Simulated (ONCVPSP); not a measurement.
# An ONCV potential for samarium, from input to tests

Aim: build the potential from the settings below, then test how well it stands in for the atom: other configurations, scattering, ghost states and the plane-wave cutoff that it needs.

Method: ONCVPSP 4.0.1, PBE, scalar-relativistic.

**1. Starting point**

The settings as typed:

- element: samarium (Sm, Z = 62)
- type: optimised norm-conserving Vanderbilt (ONCV)
- frozen core: [Kr] 4d10
- valence charge: 16
- reference configuration: 4f5 5s2 5p6 5d1 6s2
- partial waves: 5s+6s: rc 2.25 bohr, ncon 4, nbas 8, qcut 5.7 1/bohr, 2 projectors; 5p: rc 1.65 bohr, ncon 4, nbas 7, qcut 5 1/bohr, 2 projectors, debl 3.8 Ha; 5d: rc 2.95 bohr, ncon 4, nbas 9, qcut 6.1 1/bohr, 2 projectors, debl 3.7 Ha; 4f: rc 1.25 bohr, ncon 4, nbas 9, qcut 16 1/bohr, 1 projector
- local potential: polynomial inside 0.95 bohr (lpopt 5, dvloc0 -1 Ha)
- core correction: Teter function fitted to the true core (icmod 2), fcfact 0.55

The outer shells as boxes (Hund's rule for the drawing; the calculation is spin-unpolarised):

```
[Kr] core
4d [↑↓][↑↓][↑↓][↑↓][↑↓]
4f [↑ ][↑ ][↑ ][↑ ][↑ ][  ][  ]
5s [↑↓]
5p [↑↓][↑↓][↑↓]
5d [↑ ][  ][  ][  ][  ]
6s [↑↓]
```

The nodes and maxima of the atom's own shells, from an earlier all-electron run, set the scale for the radii.

All-electron outer shells of the reference configuration (PBE, scalar-relativistic, ld1.x):

```
shell  level (eV)  outermost node (bohr)  outermost maximum (bohr)
   4d     -135.45                   0.28                      0.58
   5s      -46.72                   0.68                      1.25
   5p      -26.00                   0.73                      1.42
   4f       -7.96                      –                      0.61
   6s       -3.99                   1.67                      3.48
   5d       -2.74                   0.83                      2.01
   6p       -1.34                   1.99                      4.64
```

**2. Generation**

Sm.dat

```
# ATOM AND REFERENCE CONFIGURATION
# atsym  z   nc   nv     iexc    psfile
  Sm 62.00    9    5        4      upf
#
#   n    l    f
    1    0    2.00
    2    0    2.00
    2    1    6.00
    3    0    2.00
    3    1    6.00
    3    2   10.00
    4    0    2.00
    4    1    6.00
    4    2   10.00
    4    3    5.00
    5    0    2.00
    5    1    6.00
    5    2    1.00
    6    0    2.00
#
# PSEUDOPOTENTIAL AND OPTIMIZATION
# lmax
    3
#
#   l,   rc,      ep,       ncon, nbas, qcut
    0    2.25    0.00    4    8    5.70
    1    1.65    0.00    4    7    5.00
    2    2.95    0.00    4    9    6.10
    3    1.25    0.00    4    9   16.00
#
# LOCAL POTENTIAL
# lloc, lpopt,  rc(5),   dvloc0
    4    5    0.95   -1.00
#
# VANDERBILT-KLEINMAN-BYLANDER PROJECTORs
# l, nproj, debl
    0    2    1.20
    1    2    3.80
    2    2    3.70
    3    1    4.00
#
# MODEL CORE CHARGE
# icmod, fcfact, rcfact
    2    0.55    1.15
#
# LOG DERIVATIVE ANALYSIS
# epsh1, epsh2, depsh
   -3.00    5.00    0.02
#
# OUTPUT GRID
# rlmax, drl
    6.00    0.01
#
# TEST CONFIGURATIONS
# ncnf
    4
# nvcnf
#   n    l    f
    5
    4    3    6.00
    5    0    2.00
    5    1    6.00
    5    2    0.00
    6    0    2.00
#
    5
    4    3    6.00
    5    0    2.00
    5    1    6.00
    5    2    0.00
    6    0    1.00
#
    5
    4    3    6.00
    5    0    2.00
    5    1    6.00
    5    2    0.00
    6    0    0.00
#
    5
    4    3    6.00
    5    0    2.00
    5    1    6.00
    5    2    0.00
    6    0    1.50
#
```

The run is started by

```bash
$ oncvpsp.x < Sm.dat > Sm.out
```

What the program wrote to Sm.out (without the consistency checks and plot data):

```text
ONCVPSP  (Optimized Norm-Conservinng Vanderbilt PSeudopotential)
scalar-relativistic version 4.0.1

#   n    l    f        energy (Ha)
    1    0    2.00    -1.7156933E+03
    2    0    2.00    -2.8056759E+02
    2    1    6.00    -2.5028385E+02
    3    0    2.00    -6.1693987E+01
    3    1    6.00    -5.2228921E+01
    3    2   10.00    -3.9419744E+01
    4    0    2.00    -1.2464398E+01
    4    1    6.00    -9.3489518E+00
    4    2   10.00    -4.9776264E+00
    4    3    5.00    -2.9255221E-01
    5    0    2.00    -1.7168096E+00
    5    1    6.00    -9.5536575E-01
    5    2    1.00    -1.0073135E-01
    6    0    2.00    -1.4681279E-01

Reference configufation results
  iterations    32
  all-electron total energy (Ha)   -1.04271040D+04

Begin loop to  construct optimized pseudo wave functions
and semi-local pseudopoentials for all angular momenta

Calculating optimized projector #   1

 for l=   0

    Fraction of norm inside rc  0.955082
    Optimizing pswf for qcut=   5.70 a_B^-1,  ecut=  16.26 Ha
    Residual kinetic energy error=  9.72D-07 Ha

    Energy error per electron        Cutoff
         Ha          eV             Ha
         0.01000     0.27211        7.97
         0.00100     0.02721       10.79
         0.00010     0.00272       12.93
         0.00001     0.00027       14.56

Calculating optimized projector #   2

 for l=   0

    Fraction of norm inside rc  0.065093
    Optimizing pswf for qcut=   5.70 a_B^-1,  ecut=  16.26 Ha
    Residual kinetic energy error=  1.35D-06 Ha

    Energy error per electron        Cutoff
         Ha          eV             Ha
         0.01000     0.27211        5.44
         0.00100     0.02721        9.82
         0.00010     0.00272       12.57
         0.00001     0.00027       14.55

   Wellstate for l =  1  n =  7
     eigenvalue =   2.8446
     asymptotic potential =   3.3446
     half-point radius =  3.0846

Calculating optimized projector #   1

 for l=   1

    Fraction of norm inside rc  0.574677
    Optimizing pswf for qcut=   5.00 a_B^-1,  ecut=  12.52 Ha
    Residual kinetic energy error=  4.64D-03 Ha

    Energy error per electron        Cutoff
         Ha          eV             Ha
         0.01000     0.27211       10.42
         0.00100     0.02721       36.60
         0.00010     0.00272       51.77
         0.00001     0.00027       62.86

Calculating optimized projector #   2

 for l=   1

    Fraction of norm inside rc  0.086288
    Optimizing pswf for qcut=   5.00 a_B^-1,  ecut=  12.52 Ha
    Residual kinetic energy error=  1.11D-02 Ha

    Energy error per electron        Cutoff
         Ha          eV             Ha
         0.01000     0.27211       12.78
         0.00100     0.02721       28.27
         0.00010     0.00272       54.87
         0.00001     0.00027       64.20

   Wellstate for l =  2  n =  9
     eigenvalue =   3.5993
     asymptotic potential =   4.0993
     half-point radius =  5.3004

Calculating optimized projector #   1

 for l=   2

    Fraction of norm inside rc  0.617538
    Optimizing pswf for qcut=   6.10 a_B^-1,  ecut=  18.59 Ha
    Residual kinetic energy error=  1.10D-09 Ha

    Energy error per electron        Cutoff
         Ha          eV             Ha
         0.01000     0.27211        5.69
         0.00100     0.02721        8.16
         0.00010     0.00272       10.44
         0.00001     0.00027       12.60

Calculating optimized projector #   2

 for l=   2

    Fraction of norm inside rc  0.147922
    Optimizing pswf for qcut=   6.10 a_B^-1,  ecut=  18.59 Ha
    Residual kinetic energy error=  1.27D-07 Ha

    Energy error per electron        Cutoff
         Ha          eV             Ha
         0.01000     0.27211        8.35
         0.00100     0.02721       10.85
         0.00010     0.00272       12.68
         0.00001     0.00027       14.68

Calculating optimized projector #   1

 for l=   3

    Fraction of norm inside rc  0.798057
    Optimizing pswf for qcut=  16.00 a_B^-1,  ecut= 128.03 Ha
    Residual kinetic energy error=  5.60D-07 Ha

    Energy error per electron        Cutoff
         Ha          eV             Ha
         0.01000     0.27211       81.79
         0.00100     0.02721       94.60
         0.00010     0.00272      105.14
         0.00001     0.00027      113.57

Construct Vanderbilt / Kleinmman-Bylander projectors

B matrix Hermiticity error, ll=   0
   1   2    1.2232E-04

  Orthonormal projector coefficients  1.6025E+01  1.0676E+00

B matrix Hermiticity error, ll=   1
   1   2   -4.6181E-04

  Orthonormal projector coefficients  1.5104E+01  1.9310E+00

B matrix Hermiticity error, ll=   2
   1   2   -1.1749E-04

  Orthonormal projector coefficients  8.1503E+00  6.0128E-01

Model core correction analysis
  based on d2Exc/dn_idn_j

d2excae - all-electron derivatives

   -1.986891D-02   -1.285421D-02   -9.683164D-03   -3.415018D-03
   -1.210159D-03
   -1.285394D-02   -2.630049D-02   -2.300038D-02   -8.699620D-03
   -1.572924D-03
   -9.682937D-03   -2.300036D-02   -2.318263D-02   -1.230695D-02
   -2.589554D-03
   -3.414891D-03   -8.699446D-03   -1.230684D-02   -1.758358D-02
   -1.458768D-02
   -1.210010D-03   -1.572589D-03   -2.588806D-03   -1.458377D-02
   -2.462084D-02

d2excps - pseudofunction derivatives with no core correction

   -5.486371D-02   -2.387831D-02   -1.355581D-02   -3.985194D-03
   -2.195690D-03
   -2.387933D-02   -2.673446D-02   -2.338775D-02   -8.960367D-03
   -1.729722D-03
   -1.355603D-02   -2.338769D-02   -2.425697D-02   -1.263983D-02
   -2.661074D-03
   -3.985137D-03   -8.960205D-03   -1.263976D-02   -1.758944D-02
   -1.463895D-02
   -2.195674D-03   -1.729419D-03   -2.660326D-03   -1.463503D-02
   -2.463828D-02

rms 2nd derivative error    7.752117E-03

amplitude prefactor, scale prefactor
   15.3923    1.1159

d2excps - pseudofunction derivatives with core correction

   -2.695135D-02   -1.553422D-02   -1.070776D-02   -3.617713D-03
   -1.408329D-03
   -1.553407D-02   -2.277028D-02   -2.165240D-02   -8.751270D-03
   -1.354525D-03
   -1.070753D-02   -2.165223D-02   -2.363977D-02   -1.263476D-02
   -2.475563D-03
   -3.617589D-03   -8.751075D-03   -1.263466D-02   -1.762540D-02
   -1.460607D-02
   -1.408186D-03   -1.354179D-03   -2.474812D-03   -1.460215D-02
   -2.460511D-02

rms 2nd derivative error    1.826879E-03

Pseudoatom total energy  -80.648798

Diagnostic tests using Vanderbilt-Kleinman-Bylander pseudopotentials
  1 or more projectors used as specified by nproj input data

   l    rcore       rmatch      e in        delta e   norm test  slope test

   0   2.2622671   2.3309545  -1.7168096   0.0000010   1.0001309   1.0001241
   0   2.2622671   2.3309545  -0.1468128   0.0000013   1.0000229   1.0000185

   1   1.6574823   1.7078070  -0.9553657  -0.0000092   1.0000607   1.0000803
   1   1.6574823   1.7078070   2.8446343   0.0000624   1.0000116   1.0000116

   2   2.9610996   3.0510050  -0.1007313  -0.0000000   1.0000134   1.0000152
   2   2.9610996   3.0510050   3.5992687   0.0000194   1.0001050   1.0001050

   3   1.2512491   1.2892398  -0.2925522   0.0000092   1.0000084   0.9999915

 Testing for bound ghosts
   n   l    E NL Schr. Eq   E Basis Diag.   E Cutoff

       0                       -9.392712     51.72  WARNING - GHOST(-)
   1   0       -1.716809       -1.716795     51.72
   2   0       -0.146811       -0.121754     51.72

   2   1       -0.955375       -0.954839     80.75

   3   2       -0.100731       -0.099700     50.52

   4   3       -0.292543       -0.289779    248.37

 Testing for highly-localized positive-energy ghosts
       l    <radius>/rc     E Basis Diag.   E Cutoff

       1        0.253359        1.987688     80.75  WARNING - GHOST(+)

       2        0.758209        6.255176     50.52  WARNING - GHOST(+)

Test configuration 0

   n   l     f        eae           eps        diff
   1   0  2.0000-1715.69330056
   2   0  2.0000 -280.56758622
   2   1  6.0000 -250.28385115
   3   0  2.0000  -61.69398661
   3   1  6.0000  -52.22892103
   3   2 10.0000  -39.41974376
   4   0  2.0000  -12.46439846
   4   1  6.0000   -9.34895176
   4   2 10.0000   -4.97762645
   4   3  5.0000   -0.29255221   -0.29254296    9.25D-06
   5   0  2.0000   -1.71680956   -1.71680854    1.02D-06
   5   1  6.0000   -0.95536575   -0.95537494   -9.20D-06
   5   2  1.0000   -0.10073135   -0.10073139   -3.85D-08
   6   0  2.0000   -0.14681279   -0.14681148    1.31D-06

    Total energies and differences
      AE_ref= -1.04271040D+04  AE_tst= -1.04271040D+04  dif=  0.00D+00
      PS_ref= -8.06487982D+01  PS_tst= -8.06487982D+01  dif= -6.39D-13
      PSP excitation error=  6.39D-13

Test configuration 1

   n   l     f        eae           eps        diff
   1   0  2.0000-1715.46762353
   2   0  2.0000 -280.32244389
   2   1  6.0000 -250.04180156
   3   0  2.0000  -61.41751863
   3   1  6.0000  -51.95310750
   3   2 10.0000  -39.14693041
   4   0  2.0000  -12.20393379
   4   1  6.0000   -9.09434452
   4   2 10.0000   -4.73328547
   4   3  6.0000   -0.09079766   -0.08738388    3.41D-03
   5   0  2.0000   -1.59012970   -1.58278768    7.34D-03
   5   1  6.0000   -0.85372802   -0.85748576   -3.76D-03
   6   0  2.0000   -0.13165857   -0.13153315    1.25D-04

    Total energies and differences
      AE_ref= -1.04271040D+04  AE_tst= -1.04272129D+04  dif= -1.09D-01
      PS_ref= -8.06487982D+01  PS_tst= -8.07521853D+01  dif= -1.03D-01
      PSP excitation error= -5.53D-03

Test configuration 2

   n   l     f        eae           eps        diff
   1   0  2.0000-1715.69265027
   2   0  2.0000 -280.54641740
   2   1  6.0000 -250.26591264
   3   0  2.0000  -61.64014715
   3   1  6.0000  -52.17576397
   3   2 10.0000  -39.36971079
   4   0  2.0000  -12.42706189
   4   1  6.0000   -9.31766422
   4   2 10.0000   -4.95690466
   4   3  6.0000   -0.31476968   -0.31090859    3.86D-03
   5   0  2.0000   -1.81649468   -1.80835789    8.14D-03
   5   1  6.0000   -1.07952524   -1.08274545   -3.22D-03
   6   0  1.0000   -0.30941415   -0.30890827    5.06D-04

    Total energies and differences
      AE_ref= -1.04271040D+04  AE_tst= -1.04269940D+04  dif=  1.10D-01
      PS_ref= -8.06487982D+01  PS_tst= -8.05338636D+01  dif=  1.15D-01
      PSP excitation error= -4.88D-03

Test configuration 3

   n   l     f        eae           eps        diff
   1   0  2.0000-1715.95786761
   2   0  2.0000 -280.80988781
   2   1  6.0000 -250.52957424
   3   0  2.0000  -61.90160557
   3   1  6.0000  -52.43726111
   3   2 10.0000  -39.63139218
   4   0  2.0000  -12.68914966
   4   1  6.0000   -9.58000331
   4   2 10.0000   -5.21961853
   4   3  6.0000   -0.57733945   -0.57334136    4.00D-03
   5   0  2.0000   -2.08170370   -2.07272895    8.97D-03
   5   1  6.0000   -1.34253373   -1.34517452   -2.64D-03

    Total energies and differences
      AE_ref= -1.04271040D+04  AE_tst= -1.04265864D+04  dif=  5.18D-01
      PS_ref= -8.06487982D+01  PS_tst= -8.01269677D+01  dif=  5.22D-01
      PSP excitation error= -4.23D-03

Test configuration 4

   n   l     f        eae           eps        diff
   1   0  2.0000-1715.57458187
   2   0  2.0000 -280.42897737
   2   1  6.0000 -250.14839713
   3   0  2.0000  -61.52346690
   3   1  6.0000  -52.05906846
   3   2 10.0000  -39.25294587
   4   0  2.0000  -12.31011525
   4   1  6.0000   -9.20061373
   4   2 10.0000   -4.83969385
   4   3  6.0000   -0.19742841   -0.19375903    3.67D-03
   5   0  2.0000   -1.69789065   -1.69015830    7.73D-03
   5   1  6.0000   -0.96135611   -0.96485078   -3.49D-03
   6   0  1.5000   -0.21768126   -0.21738277    2.98D-04

    Total energies and differences
      AE_ref= -1.04271040D+04  AE_tst= -1.04271256D+04  dif= -2.16D-02
      PS_ref= -8.06487982D+01  PS_tst= -8.06652181D+01  dif= -1.64D-02
      PSP excitation error= -5.14D-03
```

Wall time 8 s (1 thread, shared host).

All-electron and pseudo partial waves u(r) = r·R(r), from the program's wave files:

| r (bohr) | 5s AE | 5s PS | 5p AE | 5p PS |
| --- | --- | --- | --- | --- |
| 0.148 | 0.2616 | 0.1080 | 0.2551 | 0.0153 |
| 0.295 | -0.0376 | 0.2251 | -0.0212 | 0.0649 |
| 0.443 | -0.5378 | 0.3575 | -0.4520 | 0.1528 |
| 0.590 | -0.3147 | 0.5000 | -0.3502 | 0.2699 |
| 0.738 | 0.1889 | 0.6434 | 0.0160 | 0.4041 |
| 0.885 | 0.6225 | 0.7698 | 0.3872 | 0.5463 |
| 1.033 | 0.8892 | 0.8646 | 0.6654 | 0.6922 |
| 1.180 | 0.9985 | 0.9144 | 0.8312 | 0.8185 |
| 1.328 | 0.9969 | 0.9159 | 0.9044 | 0.8956 |
| 1.475 | 0.9276 | 0.8727 | 0.9087 | 0.9073 |
| 1.623 | 0.8235 | 0.7949 | 0.8678 | 0.8678 |
| 1.770 | 0.7084 | 0.6972 | 0.8010 | 0.8009 |
| 1.918 | 0.5947 | 0.5917 | 0.7207 | 0.7207 |
| 2.065 | 0.4911 | 0.4907 | 0.6373 | 0.6373 |
| 2.213 | 0.3997 | 0.3996 | 0.5555 | 0.5554 |
| 2.360 | 0.3224 | 0.3224 | 0.4795 | 0.4795 |
| 2.508 | 0.2576 | 0.2576 | 0.4102 | 0.4102 |
| 2.655 | 0.2049 | 0.2048 | 0.3491 | 0.3491 |
| 2.802 | 0.1621 | 0.1621 | 0.2957 | 0.2956 |
| 2.950 | 0.1275 | 0.1275 | 0.2491 | 0.2491 |
| 3.098 | 0.1000 | 0.1000 | 0.2093 | 0.2092 |
| 3.245 | 0.0783 | 0.0783 | 0.1755 | 0.1755 |
| 3.393 | 0.0611 | 0.0611 | 0.1467 | 0.1467 |
| 3.540 | 0.0477 | 0.0477 | 0.1226 | 0.1226 |
| 3.688 | 0.0371 | 0.0370 | 0.1021 | 0.1021 |
| 3.835 | 0.0288 | 0.0288 | 0.0850 | 0.0850 |

Densities times 4π (e/bohr³); a dash where the program caps the true core:

| r (bohr) | pseudo valence | true core | model core |
| --- | --- | --- | --- |
| 0.148 | 1.347 | – | 118.9 |
| 0.443 | 17.15 | – | 75.16 |
| 0.738 | 15.86 | 47.49 | 28.72 |
| 1.033 | 7.382 | 5.998 | 5.868 |
| 1.328 | 4.862 | 0.6681 | 0.4511 |
| 1.623 | 2.689 | 0.07564 | 0.0008492 |
| 1.918 | 1.295 | 0.008832 | 0.002136 |
| 2.213 | 0.6168 | 0.001066 | 4.823e-07 |
| 2.508 | 0.318 | 0.0001321 | 9.285e-05 |
| 2.802 | 0.186 | 1.687e-05 | 1.291e-06 |
| 3.098 | 0.1222 | 2.134e-06 | 8.39e-06 |
| 3.393 | 0.08708 | 3e-07 | 0 |
| 3.688 | 0.06453 | 0 | 0 |

**3. Transferability, from the output's test configurations**

2 tests are set aside: for configurations with 4f electrons this program's all-electron energy can differ from that of ld1.x by tens of meV, so the printed difference can't be read as the potential's error alone.

Excitation and ionisation energies from 4f5 5s2 5p6 5d1 6s2, with the error of the potential.

| valence configuration | charge | ΔE all-electron (eV) | error AE − PS (meV) |
| --- | --- | --- | --- |
| 4f6 5s2 5p6 5d0 6s1 | +1 | 2.995 | -133 |
| 4f6 5s2 5p6 5d0 6s0 | +2 | 14.085 | -115 |

**4. Logarithmic derivatives**

Taken from the files of the generation run. The phase is arctan(r·R′/R) of the radial function R, unwrapped, with energies in Ha. A pole is an energy at which the radial function vanishes at the test radius. The pseudo phase is shifted by a multiple of π to meet the all-electron one at the reference energy. Levels narrower than the energy grid can be missing from the poles. The last column is the largest difference on the grid between −0.5 and +0.5 Ha.

| channel | radius (bohr) | reference (Ha) | poles AE | poles PS | window around the reference with phases within 0.05 rad (Ha) | largest difference near zero (rad) |
| --- | --- | --- | --- | --- | --- | --- |
| s | 2.29 | -0.15 | -1.50, 3.51 | -1.50, 3.40 | below 4.7 | 0.000 |
| p | 1.68 | -0.96 | 1.20 | 1.19 | below 2.0 | 0.001 |
| d | 3.00 | -0.10 | 0.25, 2.89 | 0.25, 2.89 | below 4.5 | 0.001 |
| f | 1.27 | -0.29 | 0.61 | 0.64 | below 2.3 | 0.004 |

Phases (rad) along the scan:

| E (Ha) | f AE | f PS | d AE | d PS |
| --- | --- | --- | --- | --- |
| -2.98 | 1.076 | 1.081 | 1.409 | 1.409 |
| -2.54 | 0.997 | 1.004 | 1.392 | 1.392 |
| -2.10 | 0.872 | 0.882 | 1.369 | 1.369 |
| -1.66 | 0.645 | 0.659 | 1.335 | 1.335 |
| -1.22 | 0.180 | 0.197 | 1.276 | 1.276 |
| -0.78 | -0.571 | -0.565 | 1.138 | 1.138 |
| -0.34 | -1.120 | -1.120 | 0.302 | 0.301 |
| 0.10 | -1.395 | -1.393 | -1.446 | -1.446 |
| 0.54 | -1.551 | -1.545 | -1.744 | -1.745 |
| 0.98 | -1.660 | -1.648 | -2.204 | -2.212 |
| 1.42 | -1.749 | -1.730 | -4.047 | -4.059 |
| 1.86 | -1.835 | -1.804 | -4.500 | -4.502 |
| 2.30 | -1.930 | -1.879 | -4.625 | -4.626 |
| 2.74 | -2.046 | -1.964 | -4.693 | -4.694 |
| 3.18 | -2.205 | -2.067 | -4.748 | -4.748 |
| 3.62 | -2.442 | -2.204 | -4.812 | -4.812 |
| 4.06 | -2.801 | -2.394 | -4.929 | -4.930 |
| 4.50 | -3.265 | -2.667 | -5.465 | -5.530 |
| 4.94 | -3.690 | -3.030 | -7.402 | -7.473 |

**5. Plane-wave cutoff and ghosts**

From the same output: the cutoffs (Ha) at which the residual kinetic energy of the hardest occupied pseudo-wave falls to 1 and 0.1 mHa per electron are 95 Ha and 105 Ha.

The program's own ghost test: GHOST(-) flagged for s at -255.6 eV; GHOST(+) flagged for p at 54.1 eV, d at 170.2 eV.

Cutoff (Ha) at which the first wave of each channel reaches a given error (Ha per electron):

| error | s | p | d | f |
| --- | --- | --- | --- | --- |
| 1.0e-02 | 8.0 | 10.4 | 5.7 | 81.8 |
| 3.2e-03 | 9.5 | 14.2 | 7.0 | 88.5 |
| 1.0e-03 | 10.8 | 36.6 | 8.2 | 94.6 |
| 3.2e-04 | 12.0 | 46.8 | 9.3 | 100.1 |
| 1.0e-04 | 12.9 | 51.8 | 10.4 | 105.1 |
| 3.2e-05 | 13.7 | 56.2 | 11.5 | 109.4 |
| 1.0e-05 | 14.6 | 62.9 | 12.6 | 113.6 |

**6. What came out**

```
                                                quantity                              value
  cutoffs for 1 and 0.1 mHa per electron, occupied waves                   95 Ha and 105 Ha
                                            bound ghosts                    s at -255.59 eV
                                          GHOST(+) flags            p at 54 eV, d at 170 eV
                            largest test error (AE − PS)  -133 meV, for 4f6 5s2 5p6 5d0 6s1
largest phase difference near zero energy, channels read                          0.004 rad
 rms error of d²Exc/dn², without and with the model core                  7.75 and 1.83 mHa
```

What this shows: It has a bound ghost (s), a state that the atom doesn't have, and that rules the file out. By total energies transferability is poor: the largest error is 133 meV on 3.0 eV, for 4f6 5s2 5p6 5d0 6s1. The potential is very hard: the looser tolerance needs 95 Ha. At the looser tolerance the 4f wave is the slowest; 5p needs 37 Ha. Near zero energy the phases of the channels with partial waves agree within 0.004 rad. The program also flags highly localised states, GHOST(+) (p, d).
